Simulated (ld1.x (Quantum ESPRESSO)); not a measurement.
**A PAW potential for astatine, from input to tests**

Task: generate the file, and judge it by its errors in other configurations, its logarithmic derivatives, its ghosts and its cutoff.

Method: ld1.x (Quantum ESPRESSO) 7.5, PBE, scalar-relativistic.

### Step 1. The design

The settings as typed:

- element: astatine (At, Z = 85)
- type: PAW
- frozen core: [Xe] 4f14
- valence charge: 17
- reference configuration: 5d10 6s2 6p5
- partial waves: 6s (bound): rcut 1.30, rcutus 1.65 bohr; 6s channel at -0.55 Ry: rcut 1.30, rcutus 1.65 bohr; 6p (bound): rcut 2.05, rcutus 2.60 bohr; 6p channel at 0.4 Ry: rcut 2.05, rcutus 2.60 bohr; 5d (bound): rcut 1.65, rcutus 1.85 bohr; 5d channel at 1.65 Ry: rcut 1.65, rcutus 1.85 bohr
- local potential: all-electron potential smoothed inside 2.15 bohr (lloc = -1)
- core correction: Bessel-smoothed model core, default radius (core density twice the valence density)
- augmentation charge: BESSEL, radius 0.90 bohr

The outer shells as boxes (Hund's rule for the drawing; the calculation is spin-unpolarised):

```
[Xe] core
4f [↑↓][↑↓][↑↓][↑↓][↑↓][↑↓][↑↓]
5d [↑↓][↑↓][↑↓][↑↓][↑↓]
6s [↑↓]
6p [↑↓][↑↓][↑ ]
```

### Step 2. Generation

File At.in:

```
 &input
   title='At', zed=85., rel=1, dft='PBE', iswitch=3,
   config='[Xe] 4f14 5d10 6s2 6p5',
   nld=3, rlderiv=2.85, eminld=-5.0, emaxld=5.0, deld=0.02
 /
 &inputp
   pseudotype=3, lpaw=.true., tm=.true., lloc=-1, rcloc=2.15,
   nlcc=.true., new_core_ps=.true.,
   which_augfun='BESSEL', rmatch_augfun=0.90,
   file_pseudopw='At.UPF', file_wfcaegen='ae.wfc', file_wfcncgen='nc.wfc', file_beta='beta', file_chi='chi', file_wfcusgen='us.wfc'
 /
6
6S  1  0   2.00   0.00  1.30  1.65  0.0
6S  1  0   0.00  -0.55  1.30  1.65  0.0
6P  2  1   5.00   0.00  2.05  2.60  0.0
6P  2  1   0.00   0.40  2.05  2.60  0.0
5D  3  2  10.00   0.00  1.65  1.85  0.0
5D  3  2   0.00   1.65  1.65  1.85  0.0
 &test
   configts(1)='5d10 6s2 6p5'
 /
```

Launch:

```console
ld1.x < At.in > At.out
```

What the program wrote to At.out (without the banner and most projector matrices):

```text
     Program LD1 v.7.5
     --------------------------- All-electron run ----------------------------

     At
     scalar relativistic calculation

     atomic number is 85.00
     dft =PBE   lsd =0 sic =0 latt =0  beta=0.20 tr2=1.0E-14
     Exchange-correlation= PBE
                           (   1   4   3   4   0   0   0)
     mesh =1285 r(mesh) = 100.21809 a.u. xmin = -7.00 dx = 0.01250
     1 Ry =  13.60569312 eV, c = 137.03599908

     n l     nl                  e(Ry)          e(Ha)          e(eV)
     1 0     1S 1( 2.00)     -7051.8143     -3525.9072    -95944.8215
     2 0     2S 1( 2.00)     -1278.3993      -639.1996    -17393.5081
     2 1     2P 1( 6.00)     -1086.8586      -543.4293    -14787.4641
     3 0     3S 1( 2.00)      -311.9139      -155.9569     -4243.8047
     3 1     3P 1( 6.00)      -257.5942      -128.7971     -3504.7476
     4 0     4S 1( 2.00)       -73.4660       -36.7330      -999.5559
     4 1     4P 1( 6.00)       -55.6838       -27.8419      -757.6169
     3 2     3D 1(10.00)      -204.8386      -102.4193     -2786.9709
     5 0     5S 1( 2.00)       -13.7093        -6.8546      -186.5245
     5 1     5P 1( 6.00)        -8.5867        -4.2934      -116.8281
     4 2     4D 1(10.00)       -35.9179       -17.9590      -488.6882
     4 3     4F 1(14.00)       -14.2949        -7.1475      -194.4923
     5 2     5D 1(10.00)        -2.9123        -1.4561       -39.6237
     6 0     6S 1( 2.00)        -1.4240        -0.7120       -19.3740
     6 1     6P 1( 5.00)        -0.4900        -0.2450        -6.6669

     final scf error:  7.9E-16 reached in  26 iterations

     Etot =  -45735.860677 Ry,  -22867.930338 Ha, -622268.085087 eV

     Ekin =   52288.473810 Ry,   26144.236905 Ha,  711420.928535 eV
     Encl = -114639.010834 Ry,  -57319.505417 Ha,-1559743.201325 eV
     Eh   =   17436.947746 Ry,    8718.473873 Ha,  237241.760040 eV
     Exc  =    -822.271400 Ry,    -411.135700 Ha,  -11187.572337 eV

     normalization and overlap integrals

     s(1S/1S) =  1.000000  <r> =   0.0153  <r2> =    0.0003  r(max) =   0.0093
     s(2S/2S) =  1.000000  <r> =   0.0643  <r2> =    0.0049  r(max) =   0.0541
     s(2P/2P) =  1.000000  <r> =   0.0588  <r2> =    0.0042  r(max) =   0.0454
     s(3S/3S) =  1.000000  <r> =   0.1659  <r2> =    0.0315  r(max) =   0.1526
     s(3P/3P) =  1.000000  <r> =   0.1685  <r2> =    0.0329  r(max) =   0.1545
     s(4S/4S) =  1.000000  <r> =   0.3632  <r2> =    0.1488  r(max) =   0.3438
     s(4P/4P) =  1.000000  <r> =   0.3884  <r2> =    0.1713  r(max) =   0.3614
     s(3D/3D) =  1.000000  <r> =   0.1528  <r2> =    0.0273  r(max) =   0.1265
     s(5S/5S) =  1.000000  <r> =   0.7885  <r2> =    0.6956  r(max) =   0.7370
     s(5P/5P) =  1.000000  <r> =   0.8950  <r2> =    0.9011  r(max) =   0.8248
     s(4D/4D) =  1.000000  <r> =   0.4064  <r2> =    0.1903  r(max) =   0.3706
     s(4F/4F) =  1.000000  <r> =   0.4177  <r2> =    0.2071  r(max) =   0.3270
     s(5D/5D) =  1.000000  <r> =   1.1226  <r2> =    1.4476  r(max) =   0.9703
     s(6S/6S) =  1.000000  <r> =   1.9533  <r2> =    4.3023  r(max) =   1.7029
     s(6P/6P) =  1.000000  <r> =   2.6349  <r2> =    7.9908  r(max) =   2.1866

     ------------------------ End of All-electron run ------------------------

     --------------------- Generating PAW atomic setup --------------------

      Generating local potential from pseudized AE potential:
      Matching radius rcloc =   2.1500

      Local pseudo, rcloc= 2.133 Estimated cut-off energy=     5.54 Ry

      Computing core charge for nlcc:

       r > 0.78 : true rho core
      Core charge pseudized with two Bessel functions
      Integrated core pseudo-charge :  22.61
      Wfc-us  6S rcutus= 1.661  Estimated cut-off energy=    15.83 Ry
      Wfc-us  6S rcutus= 1.661  Estimated cut-off energy=    16.92 Ry
      Wfc-us  6P rcutus= 2.605  Estimated cut-off energy=    11.48 Ry
      Wfc-us  6P rcutus= 2.605  Estimated cut-off energy=    14.02 Ry
      Wfc-us  5D rcutus= 1.836  Estimated cut-off energy=    36.28 Ry
      Wfc-us  5D rcutus= 1.836  Estimated cut-off energy=    29.61 Ry

     Required augmentation: BESSEL   radius:    0.900000
     Suggested rho cutoff for augmentation: 122.52 Ry

     Estimated PAW energy = -984.399091 Ryd

     The PAW screened D coefficients
     1.03477     0.94059     0.00000     0.00000     0.00000     0.00000
     0.94059     0.85349     0.00000     0.00000     0.00000     0.00000
     0.00000     0.00000     1.08296     0.88157     0.00000     0.00000
     0.00000     0.00000     0.88157     0.72447     0.00000     0.00000
     0.00000     0.00000     0.00000     0.00000    -3.46485    -0.83533
     0.00000     0.00000     0.00000     0.00000    -0.83533     0.32275

     The PAW descreened D coefficients (US)
     0.67297     0.57734     0.00000     0.00000     0.00000     0.00000
     0.57734     0.49483     0.00000     0.00000     0.00000     0.00000
     0.00000     0.00000    -1.58310    -1.26518     0.00000     0.00000
     0.00000     0.00000    -1.26518    -1.01729     0.00000     0.00000
     0.00000     0.00000     0.00000     0.00000     2.48230     3.35242
     0.00000     0.00000     0.00000     0.00000     3.35242     2.29621

     ------------------- End of pseudopotential generation -------------------

     [... the all-electron block is printed once more ...]


     Computing logarithmic derivative in   2.86085
     Computing logarithmic derivative in   2.86085
     Computing the partial wave expansion
     R is outside the sphere for l=    0 j= 0.00
     R is outside the sphere for l=    0 j= 0.00
     R is outside the sphere for l=    1 j= 0.00
     R is outside the sphere for l=    1 j= 0.00
     R is outside the sphere for l=    2 j= 0.00
     R is outside the sphere for l=    2 j= 0.00

     ---------------------- Testing the pseudopotential ----------------------

     At
     scalar relativistic calculation

     atomic number is 85.00   valence charge is 17.00
     dft = SLA  PW   PBX  PBC   lsd =0 sic =0 latt =0  beta=0.20 tr2=1.0E-14
     mesh =1285 r(mesh) = 100.21809 xmin = -7.00 dx = 0.01250

     n l     nl             e AE (Ry)        e PS (Ry)    De AE-PS (Ry)
     3 2     5D   1(10.00)       -2.91229       -2.91229        0.00000
     1 0     6S   1( 2.00)       -1.42396       -1.42397        0.00000
     2 1     6P   1( 5.00)       -0.49001       -0.49001        0.00000

     eps = 1.3E-15  iter =  4

     Etot =  -45735.860677 Ry,  -22867.930338 Ha, -622268.085087 eV
     Etotps =  -984.399103 Ry,    -492.199551 Ha,  -13393.432100 eV

     Ekin =     379.191435 Ry,     189.595718 Ha,    5159.162306 eV
     Encl =    -704.781380 Ry,    -352.390690 Ha,   -9589.039179 eV
     Ehrt =     163.462241 Ry,      81.731120 Ha,    2224.017085 eV
     Ecxc =    -822.271399 Ry,    -411.135699 Ha,  -11187.572313 eV
     (Ecc =     -69.358393 Ry,     -34.679197 Ha,    -943.669015 eV)

     ---------------------- End of pseudopotential test ----------------------
```

Wall time 3.1 s (1 thread of Neoverse-V2, shared host). This counts the later configuration tests of the new file too.

All-electron and pseudo partial waves u(r) = r·R(r), from the program's wave files:

| r (bohr) | 6s AE | 6s PS | 6p AE | 6p PS |
| --- | --- | --- | --- | --- |
| 0.130 | -0.2031 | 0.0106 | -0.1462 | 0.0091 |
| 0.260 | 0.2759 | 0.0287 | 0.1839 | 0.0358 |
| 0.390 | 0.0695 | 0.0609 | 0.1154 | 0.0785 |
| 0.520 | -0.3230 | 0.1116 | -0.1562 | 0.1347 |
| 0.650 | -0.4407 | 0.1823 | -0.3165 | 0.2011 |
| 0.780 | -0.3024 | 0.2715 | -0.3155 | 0.2741 |
| 0.910 | -0.0426 | 0.3748 | -0.2041 | 0.3497 |
| 1.040 | 0.2329 | 0.4851 | -0.0420 | 0.4241 |
| 1.170 | 0.4683 | 0.5939 | 0.1289 | 0.4940 |
| 1.300 | 0.6435 | 0.6919 | 0.2850 | 0.5564 |
| 1.430 | 0.7586 | 0.7704 | 0.4160 | 0.6093 |
| 1.560 | 0.8216 | 0.8225 | 0.5190 | 0.6513 |
| 1.690 | 0.8436 | 0.8436 | 0.5952 | 0.6821 |
| 1.820 | 0.8352 | 0.8352 | 0.6478 | 0.7019 |
| 1.950 | 0.8055 | 0.8055 | 0.6803 | 0.7117 |
| 2.080 | 0.7615 | 0.7615 | 0.6963 | 0.7126 |
| 2.210 | 0.7090 | 0.7090 | 0.6989 | 0.7060 |
| 2.340 | 0.6522 | 0.6522 | 0.6912 | 0.6934 |
| 2.470 | 0.5942 | 0.5942 | 0.6755 | 0.6758 |
| 2.600 | 0.5370 | 0.5370 | 0.6540 | 0.6540 |
| 2.730 | 0.4822 | 0.4822 | 0.6282 | 0.6282 |
| 2.860 | 0.4305 | 0.4305 | 0.5996 | 0.5996 |
| 2.990 | 0.3826 | 0.3826 | 0.5692 | 0.5692 |
| 3.120 | 0.3387 | 0.3387 | 0.5379 | 0.5379 |
| 3.250 | 0.2988 | 0.2988 | 0.5064 | 0.5064 |
| 3.380 | 0.2628 | 0.2628 | 0.4752 | 0.4752 |

### Step 3. Testing the new file in other configurations

File At.test.in:

```
 &input
   title='At', zed=85., rel=1, dft='PBE', iswitch=2,
   config='[Xe] 4f14 5d10 6s2 6p5'
 /
 &test
   file_pseudo='At.UPF', nconf=8,
   configts(1)='5d10 6s2 6p5',
   configts(2)='5d10 6s2 6p4',
   configts(3)='5d10 6s2 6p3',
   configts(4)='5d10 6s2 6p2',
   configts(5)='5d9 6s2 6p5',
   configts(6)='5d10 6s1 6p6',
   configts(7)='5d10 6s2 6p1',
   configts(8)='5d10 6s2 6p4.5'
 /
```

Launch:

```console
ld1.x < At.test.in > At.test.out
```

At.test.out, the pseudopotential blocks:

```text
     ---------------------- Testing the pseudopotential ----------------------

     At
     scalar relativistic calculation

     atomic number is 85.00   valence charge is 17.00
     dft =SLA  PW   PBX  PBC   lsd =0 sic =0 latt =0  beta=0.20 tr2=1.0E-14
     mesh =1285 r(mesh) = 100.21809 xmin = -7.00 dx = 0.01250

     n l     nl             e AE (Ry)        e PS (Ry)    De AE-PS (Ry)
     3 2     5D   1(10.00)       -2.91229       -2.91229        0.00000
     1 0     6S   1( 2.00)       -1.42396       -1.42397        0.00000
     2 1     6P   1( 5.00)       -0.49001       -0.49001        0.00000

     eps = 1.4E-15  iter =  4

     Etot =  -45735.860677 Ry,  -22867.930339 Ha, -622268.085088 eV
     Etotps =  -984.399103 Ry,    -492.199551 Ha,  -13393.432100 eV

     Ekin =     379.191435 Ry,     189.595718 Ha,    5159.162306 eV
     Encl =    -704.781380 Ry,    -352.390690 Ha,   -9589.039179 eV
     Ehrt =     163.462241 Ry,      81.731120 Ha,    2224.017085 eV
     Ecxc =    -822.271399 Ry,    -411.135699 Ha,  -11187.572313 eV
     (Ecc =     -69.358393 Ry,     -34.679197 Ha,    -943.669015 eV)

     ---------------------- End of pseudopotential test ----------------------

     ---------------------- Testing the pseudopotential ----------------------

     At
     [...]
     n l     nl             e AE (Ry)        e PS (Ry)    De AE-PS (Ry)
     3 2     5D   1(10.00)       -3.57084       -3.57322        0.00238
     1 0     6S   1( 2.00)       -2.04817       -2.04834        0.00016
     2 1     6P   1( 4.00)       -1.06332       -1.06312       -0.00020

     eps = 3.9E-15  iter = 11

     Etot =  -45735.090097 Ry,  -22867.545049 Ha, -622257.600817 eV
     Etotps =  -983.628228 Ry,    -491.814114 Ha,  -13382.943813 eV
     dEtot_ae =       0.770580 Ry
     dEtot_ps =       0.770875 Ry,   Delta E=      -0.000295 Ry

     [...]
     ---------------------- End of pseudopotential test ----------------------

     ---------------------- Testing the pseudopotential ----------------------

     At
     [...]
     n l     nl             e AE (Ry)        e PS (Ry)    De AE-PS (Ry)
     3 2     5D   1(10.00)       -4.31089       -4.31638        0.00549  !
     1 0     6S   1( 2.00)       -2.73701       -2.73716        0.00014
     2 1     6P   1( 3.00)       -1.69580       -1.69506       -0.00074

     eps = 5.1E-15  iter = 13

     Etot =  -45733.715500 Ry,  -22866.857750 Ha, -622238.898465 eV
     Etotps =  -982.253389 Ry,    -491.126695 Ha,  -13364.238183 eV
     dEtot_ae =       2.145177 Ry
     dEtot_ps =       2.145713 Ry,   Delta E=      -0.000536 Ry

     [...]
     ---------------------- End of pseudopotential test ----------------------

     ---------------------- Testing the pseudopotential ----------------------

     At
     [...]
     n l     nl             e AE (Ry)        e PS (Ry)    De AE-PS (Ry)
     3 2     5D   1(10.00)       -5.11648       -5.12541        0.00893  !
     1 0     6S   1( 2.00)       -3.47531       -3.47515       -0.00017
     2 1     6P   1( 2.00)       -2.37418       -2.37270       -0.00148

     eps = 4.6E-15  iter = 15

     Etot =  -45731.684975 Ry,  -22865.842487 Ha, -622211.271761 eV
     Etotps =  -980.222953 Ry,    -490.111477 Ha,  -13336.612697 eV
     dEtot_ae =       4.175703 Ry
     dEtot_ps =       4.176149 Ry,   Delta E=      -0.000447 Ry

     [...]
     ---------------------- End of pseudopotential test ----------------------

     ---------------------- Testing the pseudopotential ----------------------

     At
     [...]
     n l     nl             e AE (Ry)        e PS (Ry)    De AE-PS (Ry)
     3 2     5D   1( 9.00)       -3.92796       -3.88638       -0.04158  !
     1 0     6S   1( 2.00)       -2.20735       -2.19683       -0.01052  !
     2 1     6P   1( 5.00)       -1.15828       -1.16471        0.00643  !

     eps = 2.8E-15  iter = 16

     Etot =  -45732.452603 Ry,  -22866.226301 Ha, -622221.715877 eV
     Etotps =  -981.004166 Ry,    -490.502083 Ha,  -13347.241637 eV
     dEtot_ae =       3.408074 Ry
     dEtot_ps =       3.394936 Ry,   Delta E=       0.013138 Ry

     [...]
     ---------------------- End of pseudopotential test ----------------------

     ---------------------- Testing the pseudopotential ----------------------

     At
     [...]
     n l     nl             e AE (Ry)        e PS (Ry)    De AE-PS (Ry)
     3 2     5D   1(10.00)       -3.02569       -3.01822       -0.00748  !
     1 0     6S   1( 1.00)       -1.49306       -1.49166       -0.00140
     2 1     6P   1( 6.00)       -0.53576       -0.53614        0.00038

     eps = 2.6E-15  iter = 15

     Etot =  -45734.915100 Ry,  -22867.457550 Ha, -622255.219860 eV
     Etotps =  -983.454034 Ry,    -491.727017 Ha,  -13380.573786 eV
     dEtot_ae =       0.945577 Ry
     dEtot_ps =       0.945069 Ry,   Delta E=       0.000508 Ry

     [...]
     ---------------------- End of pseudopotential test ----------------------

     ---------------------- Testing the pseudopotential ----------------------

     At
     [...]
     n l     nl             e AE (Ry)        e PS (Ry)    De AE-PS (Ry)
     3 2     5D   1(10.00)       -5.97766       -5.99065        0.01299  !
     1 0     6S   1( 2.00)       -4.25365       -4.25295       -0.00071
     2 1     6P   1( 1.00)       -3.09022       -3.08919       -0.00103

     eps = 9.6E-15  iter = 14

     Etot =  -45728.957083 Ry,  -22864.478542 Ha, -622174.156906 eV
     Etotps =  -977.495165 Ry,    -488.747582 Ha,  -13299.499243 eV
     dEtot_ae =       6.903594 Ry
     dEtot_ps =       6.903938 Ry,   Delta E=      -0.000344 Ry

     [...]
     ---------------------- End of pseudopotential test ----------------------

     ---------------------- Testing the pseudopotential ----------------------

     At
     [...]
     n l     nl             e AE (Ry)        e PS (Ry)    De AE-PS (Ry)
     3 2     5D   1(10.00)       -3.22997       -3.23104        0.00107
     1 0     6S   1( 2.00)       -1.72665       -1.72675        0.00010
     2 1     6P   1( 4.50)       -0.76812       -0.76805       -0.00006

     eps = 1.5E-15  iter = 11

     Etot =  -45735.547077 Ry,  -22867.773539 Ha, -622263.818345 eV
     Etotps =  -984.085366 Ry,    -492.042683 Ha,  -13389.163490 eV
     dEtot_ae =       0.313600 Ry
     dEtot_ps =       0.313737 Ry,   Delta E=      -0.000137 Ry

     [...]
     ---------------------- End of pseudopotential test ----------------------
```

Excitation and ionisation energies from 5d10 6s2 6p5, with the error of the potential. The frozen-core shift comes from a second all-electron run, not shown, with the core orbitals held at their reference shape; it is that run's ΔE less the relaxed one.

```csv
valence configuration,charge,ΔE all-electron (eV),error AE − PS (meV),frozen-core shift (meV)
5d10 6s2 6p4,+1,10.484,-4.0,+4.4
5d10 6s2 6p3,+2,29.187,-7.3,+13
5d10 6s2 6p2,+3,56.813,-6.1,+28
5d9 6s2 6p5,+1,46.369,+179,+98
5d10 6s1 6p6,0,12.865,+6.9,+1.9
5d10 6s2 6p1,+4,93.928,-4.7,+51
5d10 6s2 6p4.5,+0.5,4.267,-1.9,+1.7
```

### Step 4. Does it scatter like the atom?

Taken from the files of the generation run. The phase is arctan(r·u′/u) with u = r·R, unwrapped, with energies in Ry. A pole is an energy at which the radial function vanishes at the test radius. The pseudo phase is shifted by a multiple of π to meet the all-electron one at the reference energy. Levels narrower than the energy grid can be missing from the poles. The last column is the largest difference on the grid between −1 and +1 Ry.

```tsv
channel	radius (bohr)	reference (Ry)	poles AE	poles PS	window around the reference with phases within 0.05 rad (Ry)	largest difference near zero (rad)
s	2.86	-1.42	-0.93	-0.93	the whole range	0.000
p	2.86	-0.49	0.64	0.64, 4.96	below 2.9	0.000
d	2.86	-2.91	-2.89, 3.00	-2.89, 3.01	the whole range	0.002
```

Phases (rad) along the scan:

| E (Ry) | d AE | d PS | s AE | s PS |
| --- | --- | --- | --- | --- |
| -5.00 | 1.410 | 1.410 | 1.392 | 1.392 |
| -4.48 | 1.400 | 1.400 | 1.377 | 1.377 |
| -3.96 | 1.386 | 1.387 | 1.357 | 1.357 |
| -3.44 | 1.364 | 1.364 | 1.328 | 1.328 |
| -2.92 | -1.190 | -1.190 | 1.280 | 1.280 |
| -2.40 | -1.776 | -1.776 | 1.177 | 1.177 |
| -1.88 | -1.812 | -1.812 | 0.701 | 0.701 |
| -1.36 | -1.855 | -1.854 | -1.294 | -1.294 |
| -0.84 | -1.918 | -1.918 | -1.599 | -1.599 |
| -0.32 | -2.034 | -2.034 | -1.703 | -1.703 |
| 0.20 | -2.315 | -2.314 | -1.782 | -1.782 |
| 0.72 | -3.227 | -3.225 | -1.878 | -1.878 |
| 1.24 | -4.189 | -4.189 | -2.045 | -2.045 |
| 1.76 | -4.491 | -4.491 | -2.470 | -2.470 |
| 2.28 | -4.617 | -4.617 | -3.567 | -3.567 |
| 2.80 | -4.690 | -4.690 | -4.232 | -4.231 |
| 3.32 | -4.743 | -4.742 | -4.454 | -4.454 |
| 3.84 | -4.790 | -4.788 | -4.557 | -4.557 |
| 4.36 | -4.841 | -4.837 | -4.618 | -4.618 |
| 4.88 | -4.907 | -4.898 | -4.660 | -4.659 |

### Step 5. Plane-wave convergence, by spherical Bessel functions

This step uses the generator's waves and projectors in a separate script. Basis: spherical Bessel functions vanishing at 20 bohr, q² up to the cutoff; potential fixed at the reference.

All-electron valence levels (Ry): 6s -1.4240, 6p -0.4900, 5d -2.9123. The lowest levels of each channel (Ry) by cutoff; the last column sums, over occupied levels, occupation times the distance from the level at 400 Ry. A positive value at high cutoff is not a bound level.

| cutoff (Ry) | s #1 | s #2 | p #1 | d #1 | f #1 | Σ f·Δε (mRy) |
| --- | --- | --- | --- | --- | --- | --- |
| 8 | -3.0916 | -1.2038 | -0.4884 | -0.0315 | 0.1138 | 29256.7 |
| 12 | -5.2731 | -1.4092 | -0.4899 | -1.0064 | 0.1138 | 19089.1 |
| 21 | -6.4949 | -1.4226 | -0.4900 | -2.7997 | 0.1138 | 1128.9 |
| 30 | -6.5476 | -1.4236 | -0.4900 | -2.9079 | 0.1138 | 44.8 |
| 45 | -6.5647 | -1.4238 | -0.4900 | -2.9116 | 0.1138 | 7.4 |
| 55 | -6.5680 | -1.4240 | -0.4900 | -2.9122 | 0.1138 | 1.4 |
| 80 | -6.5710 | -1.4240 | -0.4900 | -2.9123 | 0.1138 | 0.5 |
| 100 | -6.5714 | -1.4240 | -0.4900 | -2.9123 | 0.1138 | 0.2 |
| 400 | -6.5726 | -1.4240 | -0.4900 | -2.9123 | 0.1138 | 0.0 |

The sum stays within 10 mRy from 45 Ry and within 1 mRy from 80 Ry. The sum leaves out empty levels, which can need more. Ghost test: ghost state, bound below the all-electron valence or empty levels of the same l: s at -89.4 eV.

### Step 6. Outcome

| quantity | value |
| --- | --- |
| cutoffs for 10 and 1 mRy, occupied levels | 45 Ry and 80 Ry |
| bound ghosts | s at -89.43 eV |
| largest test error (AE − PS) | +179 meV, for 5d9 6s2 6p5 |
| largest phase difference near zero energy, channels read | 0.002 rad |
| lowest eigenvalue of the overlap (Bessel basis) | 0.480 (p) |

What this shows: It has a bound ghost (s), a state that the atom doesn't have, and that rules the file out. The worst unpolarised test, 5d9 6s2 6p5, is off by 179 meV on 46.4 eV; by total energies transferability rates as poor. That test lies far up in energy; among those under 40 eV, nearer to bonding, the largest error is 7.3 meV. It counts as of middling hardness, with 45 Ry needed at the looser tolerance. The slowest occupied level is 5d: taken alone it needs 45 Ry to come within 1 mRy, against 30 Ry for 6s. Near zero energy the phases of the channels with partial waves agree within 0.002 rad.
